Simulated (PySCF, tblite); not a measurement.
# C₂H₄SeSi: diradical character, part 3 of 4

tblite 0.8.0 and PySCF 2.14.0. Atoms count from 0. The steps go on from the part before.

## Step 14: Diradical character: HF/def2-SVP, geometry of multiplicity 1

What the job is given:

```
{"job": {"kind": "bs", "xc": "HF", "basis": "def2-SVP", "rks": true, "grid": 1}, "charge": 0, "high_spin_multiplicity": 3}
Si     0.922145    -1.078132     0.901546
C     -0.765798    -0.227365     0.688812
C     -1.150480     0.719054    -0.181567
Se     1.949053    -0.213003    -0.943921
H     -1.521407    -0.554150     1.419560
H     -2.162401     1.142073    -0.176547
H     -0.473726     1.124972    -0.943741
H      3.220629    -0.894625    -0.657774
```

Level: HF/def2-SVP high-spin, broken-symmetry and restricted single points, gas phase.

Output:

```text
high-spin state, multiplicity 3
final grid: 68904 points
cycle   1  E = -2766.2226448543  dE = -5.369e-01  |g| = 2.488e-01  |ddm| = 2.109e+00
cycle   2  E = -2766.2904225088  dE = -6.778e-02  |g| = 1.063e-01  |ddm| = 5.204e-01
cycle   3  E = -2766.3057482688  dE = -1.533e-02  |g| = 5.556e-02  |ddm| = 2.122e-01
cycle   4  E = -2766.3122246138  dE = -6.476e-03  |g| = 2.775e-02  |ddm| = 1.435e-01
cycle   5  E = -2766.3143490955  dE = -2.124e-03  |g| = 1.653e-02  |ddm| = 7.896e-02
cycle   6  E = -2766.3154457442  dE = -1.097e-03  |g| = 1.015e-02  |ddm| = 6.870e-02
cycle   7  E = -2766.3158858177  dE = -4.401e-04  |g| = 7.897e-03  |ddm| = 3.682e-02
cycle   8  E = -2766.3161786855  dE = -2.929e-04  |g| = 6.513e-03  |ddm| = 2.763e-02
cycle   9  E = -2766.3165693710  dE = -3.907e-04  |g| = 4.327e-03  |ddm| = 4.797e-02
cycle  10  E = -2766.3167686355  dE = -1.993e-04  |g| = 1.624e-03  |ddm| = 4.724e-02
cycle  11  E = -2766.3167832235  dE = -1.459e-05  |g| = 7.199e-04  |ddm| = 1.007e-02
cycle  12  E = -2766.3167855295  dE = -2.306e-06  |g| = 2.838e-04  |ddm| = 4.053e-03
cycle  13  E = -2766.3167858224  dE = -2.929e-07  |g| = 9.190e-05  |ddm| = 1.895e-03
cycle  14  E = -2766.3167858384  dE = -1.602e-08  |g| = 3.591e-05  |ddm| = 4.469e-04
cycle  15  E = -2766.3167858405  dE = -2.142e-09  |g| = 1.599e-05  |ddm| = 1.143e-04
converged SCF energy = -2766.3167858405

broken-symmetry state, M_S = 0, start: spins of the second site flipped
final grid: 33992 points
cycle   1  E = -2766.3308852530  dE = -4.800e-02  |g| = 6.707e-02  |ddm| = 3.970e-01
cycle   2  E = -2766.3460098072  dE = -1.512e-02  |g| = 4.032e-02  |ddm| = 2.160e-01
cycle   3  E = -2766.3545022388  dE = -8.492e-03  |g| = 2.448e-02  |ddm| = 2.017e-01
cycle   4  E = -2766.3572346278  dE = -2.732e-03  |g| = 1.667e-02  |ddm| = 1.073e-01
cycle   5  E = -2766.3594219892  dE = -2.187e-03  |g| = 9.044e-03  |ddm| = 1.415e-01
cycle   6  E = -2766.3601120786  dE = -6.901e-04  |g| = 5.465e-03  |ddm| = 8.824e-02
cycle   7  E = -2766.3603851695  dE = -2.731e-04  |g| = 3.200e-03  |ddm| = 6.104e-02
cycle   8  E = -2766.3604981554  dE = -1.130e-04  |g| = 2.186e-03  |ddm| = 4.234e-02
cycle   9  E = -2766.3605663504  dE = -6.819e-05  |g| = 1.333e-03  |ddm| = 4.256e-02
cycle  10  E = -2766.3605919395  dE = -2.559e-05  |g| = 9.566e-04  |ddm| = 2.910e-02
cycle  11  E = -2766.3606005022  dE = -8.563e-06  |g| = 8.583e-04  |ddm| = 1.390e-02
cycle  12  E = -2766.3606051969  dE = -4.695e-06  |g| = 8.440e-04  |ddm| = 5.550e-03
cycle  13  E = -2766.3606079225  dE = -2.726e-06  |g| = 8.451e-04  |ddm| = 1.983e-03
cycle  14  E = -2766.3606062488  dE =  1.674e-06  |g| = 8.427e-04  |ddm| = 1.111e-03
cycle  15  E = -2766.3605868606  dE =  1.939e-05  |g| = 8.056e-04  |ddm| = 1.328e-02
cycle  16  E = -2766.3605281640  dE =  5.870e-05  |g| = 6.106e-04  |ddm| = 5.080e-02
cycle  17  E = -2766.3605102557  dE =  1.791e-05  |g| = 4.257e-04  |ddm| = 2.523e-02
cycle  18  E = -2766.3604972925  dE =  1.296e-05  |g| = 2.074e-04  |ddm| = 3.272e-02
cycle  19  E = -2766.3604948691  dE =  2.423e-06  |g| = 1.544e-04  |ddm| = 1.611e-02
cycle  20  E = -2766.3604946460  dE =  2.231e-07  |g| = 9.432e-05  |ddm| = 3.427e-03
cycle  21  E = -2766.3604946759  dE = -2.982e-08  |g| = 8.825e-05  |ddm| = 1.751e-03
cycle  22  E = -2766.3604947082  dE = -3.232e-08  |g| = 7.327e-05  |ddm| = 5.609e-04
cycle  23  E = -2766.3604948017  dE = -9.357e-08  |g| = 7.043e-05  |ddm| = 1.282e-03
cycle  24  E = -2766.3604948671  dE = -6.537e-08  |g| = 5.963e-05  |ddm| = 8.502e-04
cycle  25  E = -2766.3604949758  dE = -1.086e-07  |g| = 5.405e-05  |ddm| = 1.571e-03
cycle  26  E = -2766.3604951385  dE = -1.627e-07  |g| = 3.781e-05  |ddm| = 3.113e-03
cycle  27  E = -2766.3604952243  dE = -8.582e-08  |g| = 2.626e-05  |ddm| = 2.585e-03
cycle  28  E = -2766.3604952438  dE = -1.950e-08  |g| = 1.928e-05  |ddm| = 1.298e-03
cycle  29  E = -2766.3604952348  dE =  9.035e-09  |g| = 1.085e-05  |ddm| = 1.024e-03
converged SCF energy = -2766.3604952348

<S^2> high spin = 2.1693, broken symmetry = 0.0643
E(HS) - E(BS) = 9593.10 cm-1
J_noodleman = -9593.10 cm-1
J_unprojected = -4796.55 cm-1
J_yamaguchi = -4557.17 cm-1

restricted closed-shell singlet
final grid: 33992 points
cycle   1  E = -2766.3585093177  dE = -1.403e-02  |g| = 5.919e-02  |ddm| = 4.545e-01
cycle   2  E = -2766.3599583335  dE = -1.449e-03  |g| = 2.915e-02  |ddm| = 1.128e-01
cycle   3  E = -2766.3603084563  dE = -3.501e-04  |g| = 8.794e-03  |ddm| = 4.044e-02
cycle   4  E = -2766.3604133037  dE = -1.048e-04  |g| = 3.789e-03  |ddm| = 2.859e-02
cycle   5  E = -2766.3604316437  dE = -1.834e-05  |g| = 1.422e-03  |ddm| = 1.276e-02
cycle   6  E = -2766.3604344794  dE = -2.836e-06  |g| = 3.160e-04  |ddm| = 6.265e-03
cycle   7  E = -2766.3604346041  dE = -1.246e-07  |g| = 1.181e-04  |ddm| = 1.397e-03
cycle   8  E = -2766.3604346144  dE = -1.033e-08  |g| = 3.356e-05  |ddm| = 4.128e-04
cycle   9  E = -2766.3604346156  dE = -1.195e-09  |g| = 1.244e-05  |ddm| = 1.296e-04
converged SCF energy = -2766.3604346156
```

It took 6.3 s on 1 thread of Arm Neoverse N1, shared host.

The high-spin determinant is itself spin-contaminated (⟨S²⟩ 2.17 against 2.00), which the projection doesn't allow for.

J and the spin gap of this run are not to be taken as properties: the broken-symmetry state has ⟨S²⟩ 0.06 where antiparallel sites give about 1.0, so the electrons meant to stay apart are largely paired.

From this job:

```csv
quantity,value
closed shell less high spin,-27.4 kcal/mol
```

## Step 15: Diradical character: M06-2X/def2-SVP, geometry of multiplicity 1

Settings changed since step 14:

```diff
@@ -1,2 +1,2 @@
-{"job": {"kind": "bs", "xc": "HF", "basis": "def2-SVP", "rks": true, "grid": 1}, "charge": 0, "high_spin_multiplicity": 3}
+{"job": {"kind": "bs", "xc": "M06-2X", "basis": "def2-SVP", "rks": true, "grid": 2}, "charge": 0, "high_spin_multiplicity": 3}
 Si     0.922145    -1.078132     0.901546
```

With the program's defaults for keys left out, this is: M06-2X/def2-SVP high-spin, broken-symmetry and restricted single points, gas phase.

Output:

```text
high-spin state, multiplicity 3
final grid: 68904 points
cycle   1  E = -2769.0834445940  dE = -1.924e-02  |g| = 4.953e-02  |ddm| = 3.082e-01
cycle   2  E = -2769.0867781079  dE = -3.334e-03  |g| = 3.465e-02  |ddm| = 1.355e-01
cycle   3  E = -2769.0880505896  dE = -1.272e-03  |g| = 1.720e-02  |ddm| = 5.981e-02
cycle   4  E = -2769.0887773136  dE = -7.267e-04  |g| = 1.073e-02  |ddm| = 4.136e-02
cycle   5  E = -2769.0891172174  dE = -3.399e-04  |g| = 5.426e-03  |ddm| = 3.338e-02
cycle   6  E = -2769.0892146200  dE = -9.740e-05  |g| = 2.737e-03  |ddm| = 2.038e-02
cycle   7  E = -2769.0892330218  dE = -1.840e-05  |g| = 7.946e-04  |ddm| = 1.058e-02
cycle   8  E = -2769.0892350852  dE = -2.063e-06  |g| = 2.577e-04  |ddm| = 4.011e-03
cycle   9  E = -2769.0892352944  dE = -2.092e-07  |g| = 1.310e-04  |ddm| = 1.290e-03
cycle  10  E = -2769.0892353264  dE = -3.201e-08  |g| = 5.765e-05  |ddm| = 4.928e-04
cycle  11  E = -2769.0892353315  dE = -5.084e-09  |g| = 2.138e-05  |ddm| = 1.923e-04
converged SCF energy = -2769.0892353315

broken-symmetry state, M_S = 0, start: spins of the second site flipped
final grid: 68904 points
cycle   1  E = -2769.1257963558  dE = -5.167e-02  |g| = 6.109e-02  |ddm| = 5.407e-01
cycle   2  E = -2769.1405075738  dE = -1.471e-02  |g| = 4.165e-02  |ddm| = 3.083e-01
cycle   3  E = -2769.1459901576  dE = -5.483e-03  |g| = 3.546e-02  |ddm| = 1.409e-01
cycle   4  E = -2769.1519955875  dE = -6.005e-03  |g| = 1.918e-02  |ddm| = 2.038e-01
cycle   5  E = -2769.1545604771  dE = -2.565e-03  |g| = 1.231e-02  |ddm| = 1.449e-01
cycle   6  E = -2769.1558067570  dE = -1.246e-03  |g| = 6.123e-03  |ddm| = 1.288e-01
cycle   7  E = -2769.1560391635  dE = -2.324e-04  |g| = 2.434e-03  |ddm| = 5.362e-02
cycle   8  E = -2769.1560880252  dE = -4.886e-05  |g| = 9.265e-04  |ddm| = 3.209e-02
cycle   9  E = -2769.1560907456  dE = -2.720e-06  |g| = 3.069e-04  |ddm| = 6.570e-03
cycle  10  E = -2769.1560909670  dE = -2.214e-07  |g| = 1.202e-04  |ddm| = 1.388e-03
cycle  11  E = -2769.1560910153  dE = -4.832e-08  |g| = 6.589e-05  |ddm| = 5.629e-04
cycle  12  E = -2769.1560910369  dE = -2.162e-08  |g| = 3.777e-05  |ddm| = 3.151e-04
cycle  13  E = -2769.1560910410  dE = -4.078e-09  |g| = 2.324e-05  |ddm| = 1.107e-04
converged SCF energy = -2769.1560910410

<S^2> high spin = 2.0084, broken symmetry = 0.0000
E(HS) - E(BS) = 14673.13 cm-1
J_noodleman = -14673.13 cm-1
J_unprojected = -7336.57 cm-1
J_yamaguchi = -7306.03 cm-1

restricted closed-shell singlet
final grid: 68904 points
cycle   1  E = -2769.1537527542  dE = -8.710e-03  |g| = 8.048e-02  |ddm| = 5.786e-01
cycle   2  E = -2769.1532630681  dE =  4.897e-04  |g| = 9.685e-02  |ddm| = 2.156e-01
cycle   3  E = -2769.1560428274  dE = -2.780e-03  |g| = 1.121e-02  |ddm| = 1.091e-01
cycle   4  E = -2769.1560809905  dE = -3.816e-05  |g| = 4.091e-03  |ddm| = 1.738e-02
cycle   5  E = -2769.1560896799  dE = -8.689e-06  |g| = 1.222e-03  |ddm| = 8.079e-03
cycle   6  E = -2769.1560909484  dE = -1.269e-06  |g| = 3.501e-04  |ddm| = 3.948e-03
cycle   7  E = -2769.1560910411  dE = -9.273e-08  |g| = 6.614e-05  |ddm| = 1.193e-03
cycle   8  E = -2769.1560910430  dE = -1.914e-09  |g| = 3.445e-05  |ddm| = 2.135e-04
converged SCF energy = -2769.1560910430
```

Wall time 36 s (1 thread of Arm Neoverse N1, shared host).

The broken-symmetry state collapsed to a closed shell, so its J has no meaning.

Key values:

```csv
quantity,value
closed shell less high spin,-42.0 kcal/mol
```

## Step 16: Diradical character: PBE0/def2-SVP, geometry of multiplicity 1

Settings changed since step 15:

```diff
@@ -1,2 +1,2 @@
-{"job": {"kind": "bs", "xc": "M06-2X", "basis": "def2-SVP", "rks": true, "grid": 2}, "charge": 0, "high_spin_multiplicity": 3}
+{"job": {"kind": "bs", "xc": "PBE0", "basis": "def2-SVP", "rks": true, "grid": 1}, "charge": 0, "high_spin_multiplicity": 3}
 Si     0.922145    -1.078132     0.901546
```

Method: PBE0/def2-SVP high-spin, broken-symmetry and restricted single points, gas phase.

Output:

```text
high-spin state, multiplicity 3
final grid: 33992 points
cycle   1  E = -2768.6167093333  dE = -2.292e-02  |g| = 8.455e-02  |ddm| = 3.661e-01
cycle   2  E = -2768.6181030453  dE = -1.394e-03  |g| = 7.714e-02  |ddm| = 1.537e-01
cycle   3  E = -2768.6205711387  dE = -2.468e-03  |g| = 1.720e-02  |ddm| = 9.128e-02
cycle   4  E = -2768.6209577610  dE = -3.866e-04  |g| = 1.028e-02  |ddm| = 3.430e-02
cycle   5  E = -2768.6212125961  dE = -2.548e-04  |g| = 7.104e-03  |ddm| = 3.252e-02
cycle   6  E = -2768.6213075001  dE = -9.490e-05  |g| = 2.034e-03  |ddm| = 2.010e-02
cycle   7  E = -2768.6213242053  dE = -1.671e-05  |g| = 1.168e-03  |ddm| = 1.068e-02
cycle   8  E = -2768.6213272519  dE = -3.047e-06  |g| = 4.958e-04  |ddm| = 4.596e-03
cycle   9  E = -2768.6213276656  dE = -4.137e-07  |g| = 2.023e-04  |ddm| = 1.792e-03
cycle  10  E = -2768.6213277293  dE = -6.370e-08  |g| = 7.118e-05  |ddm| = 6.293e-04
cycle  11  E = -2768.6213277369  dE = -7.578e-09  |g| = 3.008e-05  |ddm| = 2.105e-04
converged SCF energy = -2768.6213277369

broken-symmetry state, M_S = 0, start: spins of the second site flipped
final grid: 33992 points
cycle   1  E = -2768.6666912483  dE = -5.978e-02  |g| = 6.158e-02  |ddm| = 7.375e-01
cycle   2  E = -2768.6745000613  dE = -7.809e-03  |g| = 6.309e-02  |ddm| = 3.247e-01
cycle   3  E = -2768.6780476063  dE = -3.548e-03  |g| = 2.969e-02  |ddm| = 1.090e-01
cycle   4  E = -2768.6800611258  dE = -2.014e-03  |g| = 1.559e-02  |ddm| = 9.891e-02
cycle   5  E = -2768.6813043459  dE = -1.243e-03  |g| = 1.044e-02  |ddm| = 9.390e-02
cycle   6  E = -2768.6823069856  dE = -1.003e-03  |g| = 5.732e-03  |ddm| = 1.205e-01
cycle   7  E = -2768.6826564006  dE = -3.494e-04  |g| = 2.911e-03  |ddm| = 8.147e-02
cycle   8  E = -2768.6827453731  dE = -8.897e-05  |g| = 9.485e-04  |ddm| = 5.119e-02
cycle   9  E = -2768.6827523366  dE = -6.963e-06  |g| = 5.269e-04  |ddm| = 1.442e-02
cycle  10  E = -2768.6827528835  dE = -5.469e-07  |g| = 2.091e-04  |ddm| = 3.226e-03
cycle  11  E = -2768.6827530077  dE = -1.242e-07  |g| = 1.089e-04  |ddm| = 1.565e-03
cycle  12  E = -2768.6827530316  dE = -2.393e-08  |g| = 7.084e-05  |ddm| = 3.561e-04
cycle  13  E = -2768.6827530435  dE = -1.188e-08  |g| = 4.282e-05  |ddm| = 2.600e-04
cycle  14  E = -2768.6827530484  dE = -4.904e-09  |g| = 2.181e-05  |ddm| = 1.649e-04
converged SCF energy = -2768.6827530484

<S^2> high spin = 2.0148, broken symmetry = 0.0000
E(HS) - E(BS) = 13481.30 cm-1
J_noodleman = -13481.30 cm-1
J_unprojected = -6740.65 cm-1
J_yamaguchi = -6691.08 cm-1

restricted closed-shell singlet
final grid: 33992 points
cycle   1  E = -2768.6773565613  dE = -4.770e-03  |g| = 1.277e-01  |ddm| = 6.842e-01
cycle   2  E = -2768.6690223072  dE =  8.334e-03  |g| = 2.107e-01  |ddm| = 4.197e-01
cycle   3  E = -2768.6826034831  dE = -1.358e-02  |g| = 2.275e-02  |ddm| = 2.276e-01
cycle   4  E = -2768.6827438556  dE = -1.404e-04  |g| = 5.398e-03  |ddm| = 3.245e-02
cycle   5  E = -2768.6827527528  dE = -8.897e-06  |g| = 8.236e-04  |ddm| = 7.926e-03
cycle   6  E = -2768.6827530107  dE = -2.579e-07  |g| = 2.936e-04  |ddm| = 1.630e-03
cycle   7  E = -2768.6827530460  dE = -3.535e-08  |g| = 1.280e-04  |ddm| = 7.520e-04
cycle   8  E = -2768.6827530508  dE = -4.775e-09  |g| = 3.013e-05  |ddm| = 2.081e-04
converged SCF energy = -2768.6827530508
```

It took 15 s on 1 thread of Arm Neoverse N1, shared host.

The broken-symmetry state collapsed to a closed shell, so its J has no meaning.

Key values:

```csv
quantity,value
closed shell less high spin,-38.5 kcal/mol
```

## Step 17: Diradical character: BP86/ANO-RCC-VDZP, X2C, grid 0, geometry of multiplicity 1

Settings changed since step 16:

```diff
@@ -1,2 +1,2 @@
-{"job": {"kind": "bs", "xc": "PBE0", "basis": "def2-SVP", "rks": true, "grid": 1}, "charge": 0, "high_spin_multiplicity": 3}
+{"job": {"kind": "bs", "xc": "BP86", "basis": "ANO-RCC-VDZP", "rks": true, "grid": 0, "x2c": true}, "charge": 0, "high_spin_multiplicity": 3}
 Si     0.922145    -1.078132     0.901546
```

Level: BP86/ANO-RCC-VDZP high-spin, broken-symmetry and restricted single points, scalar X2C, gas phase.

Output:

```text
high-spin state, multiplicity 3
final grid: 8728 points
cycle   1  E = -2798.8128377780  dE =  3.624e-01  |g| = 4.228e-01  |ddm| = 2.841e+00
cycle   2  E = -2797.9166879592  dE =  8.961e-01  |g| = 1.117e+00  |ddm| = 2.236e+00
cycle   3  E = -2798.9315855887  dE = -1.015e+00  |g| = 8.364e-02  |ddm| = 1.888e+00
cycle   4  E = -2798.9300636930  dE =  1.522e-03  |g| = 1.055e-01  |ddm| = 3.568e-01
cycle   5  E = -2798.9376890278  dE = -7.625e-03  |g| = 4.843e-02  |ddm| = 1.951e-01
cycle   6  E = -2798.9392235992  dE = -1.535e-03  |g| = 8.053e-03  |ddm| = 7.262e-02
cycle   7  E = -2798.9392482890  dE = -2.469e-05  |g| = 5.157e-03  |ddm| = 1.780e-02
cycle   8  E = -2798.9392683934  dE = -2.010e-05  |g| = 2.301e-03  |ddm| = 1.240e-02
cycle   9  E = -2798.9392723867  dE = -3.993e-06  |g| = 6.301e-04  |ddm| = 4.352e-03
cycle  10  E = -2798.9392726971  dE = -3.104e-07  |g| = 3.339e-04  |ddm| = 1.382e-03
cycle  11  E = -2798.9392728205  dE = -1.234e-07  |g| = 8.536e-05  |ddm| = 8.400e-04
cycle  12  E = -2798.9392728312  dE = -1.066e-08  |g| = 4.795e-05  |ddm| = 2.917e-04
cycle  13  E = -2798.9392728341  dE = -2.954e-09  |g| = 1.440e-05  |ddm| = 1.599e-04
converged SCF energy = -2798.9392728341

broken-symmetry state, M_S = 0, start: spins of the second site flipped
final grid: 8728 points
cycle   1  E = -2798.9941440341  dE = -6.591e-02  |g| = 8.306e-02  |ddm| = 1.414e+00
cycle   2  E = -2798.9839895376  dE =  1.015e-02  |g| = 1.674e-01  |ddm| = 3.874e-01
cycle   3  E = -2799.0014049843  dE = -1.742e-02  |g| = 4.169e-02  |ddm| = 2.372e-01
cycle   4  E = -2799.0026614068  dE = -1.256e-03  |g| = 1.882e-02  |ddm| = 9.826e-02
cycle   5  E = -2799.0030614980  dE = -4.001e-04  |g| = 7.454e-03  |ddm| = 5.252e-02
cycle   6  E = -2799.0032733018  dE = -2.118e-04  |g| = 4.318e-03  |ddm| = 6.724e-02
cycle   7  E = -2799.0033207101  dE = -4.741e-05  |g| = 3.308e-03  |ddm| = 3.026e-02
cycle   8  E = -2799.0033456415  dE = -2.493e-05  |g| = 9.611e-04  |ddm| = 2.527e-02
cycle   9  E = -2799.0033478914  dE = -2.250e-06  |g| = 5.541e-04  |ddm| = 9.070e-03
cycle  10  E = -2799.0033482588  dE = -3.674e-07  |g| = 2.183e-04  |ddm| = 2.224e-03
cycle  11  E = -2799.0033483273  dE = -6.851e-08  |g| = 7.391e-05  |ddm| = 1.163e-03
cycle  12  E = -2799.0033483270  dE =  3.820e-10  |g| = 9.879e-05  |ddm| = 2.527e-04
converged SCF energy = -2799.0033483270

<S^2> high spin = 2.0062, broken symmetry = 0.0000
E(HS) - E(BS) = 14062.95 cm-1
J_noodleman = -14062.95 cm-1
J_unprojected = -7031.47 cm-1
J_yamaguchi = -7009.71 cm-1

restricted closed-shell singlet
final grid: 8728 points
cycle   1  E = -2798.9854268097  dE =  7.476e-03  |g| = 2.307e-01  |ddm| = 7.036e-01
cycle   2  E = -2798.8948715962  dE =  9.056e-02  |g| = 5.643e-01  |ddm| = 9.895e-01
cycle   3  E = -2799.0024291141  dE = -1.076e-01  |g| = 4.941e-02  |ddm| = 7.005e-01
cycle   4  E = -2799.0030520905  dE = -6.230e-04  |g| = 2.692e-02  |ddm| = 1.155e-01
cycle   5  E = -2799.0033283552  dE = -2.763e-04  |g| = 6.605e-03  |ddm| = 5.928e-02
cycle   6  E = -2799.0033436600  dE = -1.530e-05  |g| = 3.634e-03  |ddm| = 1.744e-02
cycle   7  E = -2799.0033482259  dE = -4.566e-06  |g| = 5.715e-04  |ddm| = 5.520e-03
cycle   8  E = -2799.0033483173  dE = -9.141e-08  |g| = 2.046e-04  |ddm| = 1.127e-03
cycle   9  E = -2799.0033483329  dE = -1.566e-08  |g| = 4.029e-05  |ddm| = 3.818e-04
cycle  10  E = -2799.0033483336  dE = -6.030e-10  |g| = 8.531e-06  |ddm| = 7.376e-05
converged SCF energy = -2799.0033483336
```

Run time: 77 s. Hardware: 1 thread of Arm Neoverse N1, shared host.

The broken-symmetry state collapsed to a closed shell, so its J has no meaning.

From this job:

```csv
quantity,value
closed shell less high spin,-40.2 kcal/mol
```

(Part 3 of 4 ends here.)
